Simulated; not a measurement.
# Li, Li127 defect cell: relaxing cell and atoms, single point and relaxing the atoms

The task, for Li, Li127 defect cell: 3 runs in a chain (relaxing cell and atoms, single point and relaxing the atoms).

Method: DFT PBE, scalar-relativistic, plane waves, PAW.

### Step 1. The structure to begin with

Symmetry: Im-3m, No. 229, cubic system. Conventional cell: a = 3.470 Å, b = 3.470 Å, c = 3.470 Å, α = 90.00°, β = 90.00°, γ = 90.00°. Li (site symmetry m-3m) is surrounded by 8 Li at 3.01 Å.

Structure file:

```
Li
1.0
     3.47000    0.00000    0.00000
     0.00000    3.47000    0.00000
     0.00000    0.00000    3.47000
Li
2
Direct
  0.00000 0.00000 0.00000
  0.50000 0.50000 0.50000
```

### Step 2. Relaxing cell and atoms: Li, no spin

input.yaml reads:

```yaml
crystal:
  lattice:
    - [3.47, 0.0, 0.0]
    - [0.0, 3.47, 0.0]
    - [0.0, 0.0, 3.47]
  atoms:
    - { symbol: Li, position: [0.0, 0.0, 0.0] }
    - { symbol: Li, position: [0.5, 0.5, 0.5] }
scf:
  occupations: { method: methfessel_paxton, width: 0.1 }
output:
  forces: true
  stress: true
  eigenvalues: true
  write_density: true
  write_potential: true
  elf: true
  volumetric_format: npy
hamiltonian:
  xc: pbe
kpoints:
  mp_grid: { grid: [20, 20, 20] }
relax:
  f_tol: 0.005
  cell: { stress_tol: 0.02 }
```

Run with:

```sh
$ dft run input.yaml --threads 4 --pin off --max-ram 14336MiB --backend cpu --events-out ev --progress --plain --runs-dir out
```

The log of the run, shortened:

```text
Warning: RAYON_NUM_THREADS=4 ignored (pool sized by the plan → 4); use --threads N
[...]
Pseudopotentials: kind: paw
Pseudopotential: Li, paw, valence charge 3, recommended cutoff 420 eV (normal), Li.paw
Functional definition: PBE
[...]
Crystal: 2 atoms, lattice volume = 41.782 Å³
Basis set: ecut = 420 eV, 799 PW (Γ), exchange–correlation on 48×48×48 points (8 copies of the dense FFT grid, shifted against one another)
Bands: 7, of which v1, the nominal top of the filled ones, is band 3 counted from 1 (2 counted from 0)
Symmetry: 96 space group operations
Space group: Im-3m (ITA 229), of the structure as read, at distance tolerance 3.5e-5 Å
k-points: 286 of 8000
[...]
SCF iter   1: F=—  HF=-409.370837 eV  |F-HF|=—  |Δ(HF+E_count)|=         —  Δρ=1.50e-4  dr2=7.64e-6  ethr=1.77e-3  ⟨swp⟩=4.0  Hψ=13835  notcnv=0
[...]
relax step   1: F+E_penalty+E_count = -409.37077181 eV  Δ(F+E_penalty+E_count) = +0.000e0 eV  max|allowed force component| = 1.584e-29 eV/Å  Δτ_max = 0.0000 Å  P = -0.409 GPa  Ω = 41.782 Å³  (3 SCF iters, dr2 threshold 1.00e-7 eV, accepted)
[...]
relax step   3: F+E_penalty+E_count = -409.37244993 eV  Δ(F+E_penalty+E_count) = -4.026e-4 eV  max|allowed force component| = 7.575e-32 eV/Å  Δτ_max = 0.0000 Å  P = +0.008 GPa  Ω = 40.481 Å³  energy of the carried Pulay correction = +8.738e-6 eV  (3 SCF iters, dr2 threshold 1.05e-7 eV, accepted)
[...]
relax step   4: F+E_penalty+E_count = -409.37243928 eV  Δ(F+E_penalty+E_count) = +1.065e-5 eV  max|allowed force component| = 3.508e-31 eV/Å  Δτ_max = 0.0000 Å  P = +0.008 GPa  Ω = 40.481 Å³  stress off target by 8.23e-3 GPa  SCF on the basis re-selected at this cell (its energy is not [...]
SCF converged after 4 iterations
Stability not checked: this state was not tested for a lower state beside it, because cold or Methfessel-Paxton smearing, or corrected tetrahedra, fill the levels in a way that the test cannot read (fill_not_monotonic; see scf.lower_state_search)
Free energy (F): -409.372439 eV
[...]
E sigma→0 (E₀):  -409.372320 eV
Entropy (-TS):   -0.000478 eV (-0.239 meV/atom)
Fermi energy:    1.046660 eV
[...]
--- Forces (eV/Å), atoms counted from 1 ---
  atom   1  Li     0.00000000     0.00000000     0.00000000
  atom   2  Li     0.00000000    -0.00000000     0.00000000
[...]
--- Stress (GPa, compression-positive) ---
        0.008230       0.000000       0.000000
        0.000000       0.008230      -0.000000
        0.000000      -0.000000       0.008230
  P = ⅓ Tr σ = 0.0082 GPa (0.082 kbar)
--- Band table (eV; the first three rows and the last of 286) ---
  k-point 0: bands = ["-45.4844", "-45.4516", "-2.5480", "6.5553", "6.5553", "6.5553", "8.8088"]
[...]
--- Relaxed structure (3 steps of the walk, 3 accepted, 1 SCFs on fresh bases) ---
  F+E_penalty+E_count = -409.37243928 eV   max|allowed force component| = 3.508e-31 eV/Å   (the final SCF, on the basis selected at the relaxed cell)
  cell:  # Å, volume = 40.4810 Å³
    - [3.4336062742822873, -1.0592614694129797e-33, 3.851859888774472e-34]
    - [-1.5728427879162425e-33, 3.4336062742822873, 1.6049416203226965e-35]
    - [3.851859888774472e-34, 0.0, 3.4336062742822873]
  atoms:
    - { symbol: Li, position: [0.0, 0.0, 0.0] }
    - { symbol: Li, position: [0.5, 0.5, 0.5] }
```

Wall time 5.5 s (4 threads of Arm Neoverse V1, shared host); peak memory 0.4 GiB.

Step by step:

```csv
step,E - E(step 1) (eV/cell),largest force component (eV/Å),pressure (GPa),volume (Å³)
1,0.0000,0.0000,-0.41,41.78
2,-0.0013,0.0000,-0.20,41.12
3,-0.0017,0.0000,0.01,40.48
4,-0.0017,0.0000,0.01,40.48
```

Step 1 is the start. Step 4 repeats the geometry before it on a plane-wave basis chosen anew for that cell, so its energy need not be comparable with the rows above.

|  | before | after | change |
| --- | --- | --- | --- |
| a (Å) | 3.470 | 3.434 | -1.0 % |
| b (Å) | 3.470 | 3.434 | -1.0 % |
| c (Å) | 3.470 | 3.434 | -1.0 % |
| volume (Å³/atom) | 20.89 | 20.24 | -3.1 % |
| shortest distance (Å) | 3.005 | 2.974 | -1.0 % |
| space group (0.01 Å) | Im-3m | Im-3m | same |

Forces and stress were held to the start's 96 operations: a distortion of lower symmetry was not tested.

Density in a lattice plane of the grid's cell (edges 3.43 and 3.43 Å, at 0.000 of the third edge), which holds Li.

Ten even steps from '0' (0.05 e/Å³) to '9' (9.47 e/Å³):
```
763100000000000000000136
331000000000000000000013
100000000000000000000000
000000000000000000000000
000000000000000000000000
000000000000000000000000
000000000000000000000000
000000000000000000000000
000000000000000000000000
000000000000000000000000
000000000000000000000000
000000000000000000000000
000000000000000000000000
000000000000000000000000
000000000000000000000000
000000000000000000000000
100000000000000000000000
331000000000000000000013
763100000000000000000136
985200000000000000000258
```
Columns run along the first of these edges and rows up along the second, over one cell in 24 and 20 even steps from the bottom left corner. Atoms in the plane (fractional): Li at (0.00, 0.00).

ELF in the same plane.

Ten even steps from ' ' (0.03) to '@' (1.00):
```
@@@@@@##..      ::==++******++==::      ..##@@@@
@@@@**--      ..--==++******++==--..      --**@@
====::        ::==++++******++++==::        ::==
            ..--==++**********++==--..          
          ..--==++**************++==--..        
........::--==++******************++==--::......
------====++++**********************++++====----
++++++++++******************************++++++++
************************************************
************************************************
************************************************
++++++++++******************************++++++++
------====++++**********************++++====----
........::--==++******************++==--::......
          ..--==++**************++==--..        
            ..--==++**********++==--..          
====::        ::==++++******++++==::        ::==
@@@@**--      ..--==++******++==--..      --**@@
@@@@@@##..      ::==++******++==::      ..##@@@@
@@@@@@##::      ::==++******++==::      ::##@@@@
```
Columns run along the first of these edges and rows up along the second, over one cell in 24 and 20 even steps from the bottom left corner. Atoms in the plane (fractional): Li at (0.00, 0.00).

Both are smooth fields of the valence electrons: close to the nuclei they are not physical.

Outside the cores ELF peaks at 0.66 between the atoms, 1.9 Å from Li.

### Step 3. Single point

It takes the final geometry of step 2: a supercell is built.

input.yaml reads:

```yaml
crystal:
  lattice:
    - [13.7344250971, 0.0, 0.0]
    - [0.0, 13.7344250971, 0.0]
    - [0.0, 0.0, 13.7344250971]
  atoms:
    - { symbol: Li, position: [0.0, 0.0, 0.0] }
    - { symbol: Li, position: [0.0, 0.0, 0.25] }
    - { symbol: Li, position: [0.0, 0.0, 0.5] }
    - { symbol: Li, position: [0.0, 0.0, 0.75] }
    - { symbol: Li, position: [0.0, 0.25, 0.0] }
    - { symbol: Li, position: [0.0, 0.25, 0.25] }
    - { symbol: Li, position: [0.0, 0.25, 0.5] }
    - { symbol: Li, position: [0.0, 0.25, 0.75] }
    - { symbol: Li, position: [0.0, 0.5, 0.0] }
    - { symbol: Li, position: [0.0, 0.5, 0.25] }
    - { symbol: Li, position: [0.0, 0.5, 0.5] }
    - { symbol: Li, position: [0.0, 0.5, 0.75] }
    - { symbol: Li, position: [0.0, 0.75, 0.0] }
    - { symbol: Li, position: [0.0, 0.75, 0.25] }
    - { symbol: Li, position: [0.0, 0.75, 0.5] }
    - { symbol: Li, position: [0.0, 0.75, 0.75] }
    - { symbol: Li, position: [0.25, 0.0, 0.0] }
    - { symbol: Li, position: [0.25, 0.0, 0.25] }
    - { symbol: Li, position: [0.25, 0.0, 0.5] }
    - { symbol: Li, position: [0.25, 0.0, 0.75] }
    - { symbol: Li, position: [0.25, 0.25, 0.0] }
    - { symbol: Li, position: [0.25, 0.25, 0.25] }
    - { symbol: Li, position: [0.25, 0.25, 0.5] }
    - { symbol: Li, position: [0.25, 0.25, 0.75] }
    - { symbol: Li, position: [0.25, 0.5, 0.0] }
    - { symbol: Li, position: [0.25, 0.5, 0.25] }
    - { symbol: Li, position: [0.25, 0.5, 0.5] }
    - { symbol: Li, position: [0.25, 0.5, 0.75] }
    - { symbol: Li, position: [0.25, 0.75, 0.0] }
    - { symbol: Li, position: [0.25, 0.75, 0.25] }
    - { symbol: Li, position: [0.25, 0.75, 0.5] }
    - { symbol: Li, position: [0.25, 0.75, 0.75] }
    - { symbol: Li, position: [0.5, 0.0, 0.0] }
    - { symbol: Li, position: [0.5, 0.0, 0.25] }
    - { symbol: Li, position: [0.5, 0.0, 0.5] }
    - { symbol: Li, position: [0.5, 0.0, 0.75] }
    - { symbol: Li, position: [0.5, 0.25, 0.0] }
    - { symbol: Li, position: [0.5, 0.25, 0.25] }
    - { symbol: Li, position: [0.5, 0.25, 0.5] }
    - { symbol: Li, position: [0.5, 0.25, 0.75] }
    - { symbol: Li, position: [0.5, 0.5, 0.0] }
    - { symbol: Li, position: [0.5, 0.5, 0.25] }
    - { symbol: Li, position: [0.5, 0.5, 0.5] }
    - { symbol: Li, position: [0.5, 0.5, 0.75] }
    - { symbol: Li, position: [0.5, 0.75, 0.0] }
    - { symbol: Li, position: [0.5, 0.75, 0.25] }
    - { symbol: Li, position: [0.5, 0.75, 0.5] }
    - { symbol: Li, position: [0.5, 0.75, 0.75] }
    - { symbol: Li, position: [0.75, 0.0, 0.0] }
    - { symbol: Li, position: [0.75, 0.0, 0.25] }
    - { symbol: Li, position: [0.75, 0.0, 0.5] }
    - { symbol: Li, position: [0.75, 0.0, 0.75] }
    - { symbol: Li, position: [0.75, 0.25, 0.0] }
    - { symbol: Li, position: [0.75, 0.25, 0.25] }
    - { symbol: Li, position: [0.75, 0.25, 0.5] }
    - { symbol: Li, position: [0.75, 0.25, 0.75] }
    - { symbol: Li, position: [0.75, 0.5, 0.0] }
    - { symbol: Li, position: [0.75, 0.5, 0.25] }
    - { symbol: Li, position: [0.75, 0.5, 0.5] }
    - { symbol: Li, position: [0.75, 0.5, 0.75] }
    - { symbol: Li, position: [0.75, 0.75, 0.0] }
    - { symbol: Li, position: [0.75, 0.75, 0.25] }
    - { symbol: Li, position: [0.75, 0.75, 0.5] }
    - { symbol: Li, position: [0.75, 0.75, 0.75] }
    - { symbol: Li, position: [0.125, 0.125, 0.125] }
    - { symbol: Li, position: [0.125, 0.125, 0.375] }
    - { symbol: Li, position: [0.125, 0.125, 0.625] }
    - { symbol: Li, position: [0.125, 0.125, 0.875] }
    - { symbol: Li, position: [0.125, 0.375, 0.125] }
    - { symbol: Li, position: [0.125, 0.375, 0.375] }
    - { symbol: Li, position: [0.125, 0.375, 0.625] }
    - { symbol: Li, position: [0.125, 0.375, 0.875] }
    - { symbol: Li, position: [0.125, 0.625, 0.125] }
    - { symbol: Li, position: [0.125, 0.625, 0.375] }
    - { symbol: Li, position: [0.125, 0.625, 0.625] }
    - { symbol: Li, position: [0.125, 0.625, 0.875] }
    - { symbol: Li, position: [0.125, 0.875, 0.125] }
    - { symbol: Li, position: [0.125, 0.875, 0.375] }
    - { symbol: Li, position: [0.125, 0.875, 0.625] }
    - { symbol: Li, position: [0.125, 0.875, 0.875] }
    - { symbol: Li, position: [0.375, 0.125, 0.125] }
    - { symbol: Li, position: [0.375, 0.125, 0.375] }
    - { symbol: Li, position: [0.375, 0.125, 0.625] }
    - { symbol: Li, position: [0.375, 0.125, 0.875] }
    - { symbol: Li, position: [0.375, 0.375, 0.125] }
    - { symbol: Li, position: [0.375, 0.375, 0.375] }
    - { symbol: Li, position: [0.375, 0.375, 0.625] }
    - { symbol: Li, position: [0.375, 0.375, 0.875] }
    - { symbol: Li, position: [0.375, 0.625, 0.125] }
    - { symbol: Li, position: [0.375, 0.625, 0.375] }
    - { symbol: Li, position: [0.375, 0.625, 0.625] }
    - { symbol: Li, position: [0.375, 0.625, 0.875] }
    - { symbol: Li, position: [0.375, 0.875, 0.125] }
    - { symbol: Li, position: [0.375, 0.875, 0.375] }
    - { symbol: Li, position: [0.375, 0.875, 0.625] }
    - { symbol: Li, position: [0.375, 0.875, 0.875] }
    - { symbol: Li, position: [0.625, 0.125, 0.125] }
    - { symbol: Li, position: [0.625, 0.125, 0.375] }
    - { symbol: Li, position: [0.625, 0.125, 0.625] }
    - { symbol: Li, position: [0.625, 0.125, 0.875] }
    - { symbol: Li, position: [0.625, 0.375, 0.125] }
    - { symbol: Li, position: [0.625, 0.375, 0.375] }
    - { symbol: Li, position: [0.625, 0.375, 0.625] }
    - { symbol: Li, position: [0.625, 0.375, 0.875] }
    - { symbol: Li, position: [0.625, 0.625, 0.125] }
    - { symbol: Li, position: [0.625, 0.625, 0.375] }
    - { symbol: Li, position: [0.625, 0.625, 0.625] }
    - { symbol: Li, position: [0.625, 0.625, 0.875] }
    - { symbol: Li, position: [0.625, 0.875, 0.125] }
    - { symbol: Li, position: [0.625, 0.875, 0.375] }
    - { symbol: Li, position: [0.625, 0.875, 0.625] }
    - { symbol: Li, position: [0.625, 0.875, 0.875] }
    - { symbol: Li, position: [0.875, 0.125, 0.125] }
    - { symbol: Li, position: [0.875, 0.125, 0.375] }
    - { symbol: Li, position: [0.875, 0.125, 0.625] }
    - { symbol: Li, position: [0.875, 0.125, 0.875] }
    - { symbol: Li, position: [0.875, 0.375, 0.125] }
    - { symbol: Li, position: [0.875, 0.375, 0.375] }
    - { symbol: Li, position: [0.875, 0.375, 0.625] }
    - { symbol: Li, position: [0.875, 0.375, 0.875] }
    - { symbol: Li, position: [0.875, 0.625, 0.125] }
    - { symbol: Li, position: [0.875, 0.625, 0.375] }
    - { symbol: Li, position: [0.875, 0.625, 0.625] }
    - { symbol: Li, position: [0.875, 0.625, 0.875] }
    - { symbol: Li, position: [0.875, 0.875, 0.125] }
    - { symbol: Li, position: [0.875, 0.875, 0.375] }
    - { symbol: Li, position: [0.875, 0.875, 0.625] }
    - { symbol: Li, position: [0.875, 0.875, 0.875] }
scf:
  occupations: { method: methfessel_paxton, width: 0.1 }
output:
  forces: true
  stress: true
  eigenvalues: true
hamiltonian:
  xc: pbe
kpoints:
  mp_grid: { grid: [3, 3, 3] }
```

Run with:

```sh
$ dft run input.yaml --threads 4 --pin off --max-ram 14336MiB --backend cpu --events-out ev --progress --plain --runs-dir out
```

The log of the run, shortened:

```text
Warning: RAYON_NUM_THREADS=4 ignored (pool sized by the plan → 4); use --threads N
[...]
[... 3 set-up lines as earlier in the session ...]
[...]
Crystal: 128 atoms, lattice volume = 2590.785 Å³
Basis set: ecut = 420 eV, 50685 PW (Γ), exchange–correlation on 192×192×192 points (8 copies of the dense FFT grid, shifted against one another)
Bands: 320, of which v1, the nominal top of the filled ones, is band 192 counted from 1 (191 counted from 0)
Symmetry: 6144 space group operations
Space group: Im-3m (ITA 229), of the structure as read, at distance tolerance 1.4e-4 Å
k-points: 4 of 27
[...]
SCF iter   1: F=—  HF=-26199.752531 eV  |F-HF|=—  |Δ(HF+E_count)|=         —  Δρ=1.42e-4  dr2=3.57e-4  ethr=1.77e-3  ⟨swp⟩=10.2  Hψ=7514  notcnv=0  defer=139
[...]
Free energy (F): -26199.736468 eV
[...]
E sigma→0 (E₀):  -26199.723513 eV
Entropy (-TS):   -0.051818 eV (-0.405 meV/atom)
Fermi energy:    1.041188 eV
[...]
--- Forces (eV/Å), atoms counted from 1 ---
  atom   1  Li     0.00000000    -0.00000000    -0.00000000
  atom   2  Li    -0.00000000    -0.00000000    -0.00000000
  atom   3  Li     0.00000000     0.00000000    -0.00000000
  atom   4  Li    -0.00000000    -0.00000000    -0.00000000
  atom   5  Li    -0.00000000    -0.00000000    -0.00000000
  atom   6  Li    -0.00000000     0.00000000    -0.00000000
  atom   7  Li    -0.00000000    -0.00000000     0.00000000
  atom   8  Li    -0.00000000    -0.00000000    -0.00000000
[...]
--- Stress (GPa, compression-positive) ---
        0.032599       0.000000      -0.000000
       -0.000000       0.032599       0.000000
       -0.000000       0.000000       0.032599
  P = ⅓ Tr σ = 0.0326 GPa (0.326 kbar)
--- Band table (eV) ---
[...]
```

It took 70 s on 4 threads of Arm Neoverse V1, shared host; peak memory 8.9 GiB.

### Step 4. Relaxing the atoms: Li127 defect cell

It takes the final geometry of step 3: 1 atom is removed.

input.yaml: that of step 3 with these lines changed.

```diff
@@ -6,3 +6,2 @@
   atoms:
-    - { symbol: Li, position: [0.0, 0.0, 0.0] }
     - { symbol: Li, position: [0.0, 0.0, 0.25] }
@@ -138,3 +137,3 @@
   forces: true
-  stress: true
+  stress: false
   eigenvalues: true
@@ -144 +143,4 @@
   mp_grid: { grid: [3, 3, 3] }
+relax:
+  f_tol: 0.01
+  adjacent_minimum: "off"
```

Run with:

```sh
$ dft run input.yaml --threads 4 --pin off --max-ram 14336MiB --backend cpu --events-out ev --progress --plain --runs-dir out
```

The log of the run, shortened:

```text
Warning: RAYON_NUM_THREADS=4 ignored (pool sized by the plan → 4); use --threads N
[...]
[... 3 set-up lines as earlier in the session ...]
[...]
Crystal: 127 atoms, lattice volume = 2590.785 Å³
Basis set: ecut = 420 eV, 50685 PW (Γ), exchange–correlation on 192×192×192 points (8 copies of the dense FFT grid, shifted against one another)
Bands: 318, of which v1, the nominal top of the filled ones, is band 191 counted from 1 (190 counted from 0)
Symmetry: 48 space group operations
Space group: Pm-3m (ITA 221), of the structure as read, at distance tolerance 1.4e-4 Å
k-points: 4 of 27
[...]
SCF iter   1: F=—  HF=-25994.448179 eV  |F-HF|=—  |Δ(HF+E_count)|=         —  Δρ=2.76e-4  dr2=1.88e-2  ethr=1.77e-3  ⟨swp⟩=10.2  Hψ=7832  notcnv=0  defer=192
[...]
    - { symbol: Li, position: [0.8743459441204636, 0.37636558511035356, 0.1256540558795363] }
    - { symbol: Li, position: [0.8749987201251754, 0.37424632039451233, 0.37424632039451233] }
    - { symbol: Li, position: [0.8749987201251754, 0.37424632039451233, 0.6257536796054876] }
    - { symbol: Li, position: [0.8743459441204636, 0.37636558511035356, 0.8743459441204636] }
    - { symbol: Li, position: [0.8743459441204636, 0.6236344148896463, 0.1256540558795363] }
    - { symbol: Li, position: [0.8749987201251754, 0.6257536796054876, 0.37424632039451233] }
    - { symbol: Li, position: [0.8749987201251754, 0.6257536796054876, 0.6257536796054876] }
    - { symbol: Li, position: [0.8743459441204636, 0.6236344148896463, 0.8743459441204636] }
    - { symbol: Li, position: [0.8840590065608321, 0.8840590065608321, 0.11594099343916761] }
    - { symbol: Li, position: [0.8743459441204636, 0.8743459441204636, 0.37636558511035356] }
    - { symbol: Li, position: [0.8743459441204636, 0.8743459441204636, 0.6236344148896463] }
    - { symbol: Li, position: [0.8840590065608321, 0.8840590065608321, 0.8840590065608321] }
```

Wall time 6.1 min (4 threads of Arm Neoverse V1, shared host); peak memory 8.9 GiB.

The steps of the relaxation:

| step | E - E(step 1) (eV/cell) | largest force component (eV/Å) |
| --- | --- | --- |
| 1 | 0.0000 | 0.0901 |
| 2 | -0.0842 | 0.0266 |
| 3 | -0.1165 | 0.0180 |
| 4 | -0.1211 | 0.0040 |

Step 1 is the start.

### Step 5. The runs side by side

```
step             system    k mesh  energy (eV)  gap on the mesh (eV)     time
   2                 Li  20×20×20     -409.372                  0.00    5.5 s
   3                 Li     3×3×3   -26199.724                  0.00     70 s
   4  Li127 defect cell     3×3×3   -25994.547                  0.00  6.1 min
```

Totals of different systems or levels have different zeros; only balanced differences at one level mean anything.

```
            quantity                                                                      value
relaxed cell, step 2  a = 3.434 Å, b = 3.434 Å, c = 3.434 Å, α = 90.00°, β = 90.00°, γ = 90.00°
```

What this shows: The values hold for the settings typed; their convergence was not tested in this session.
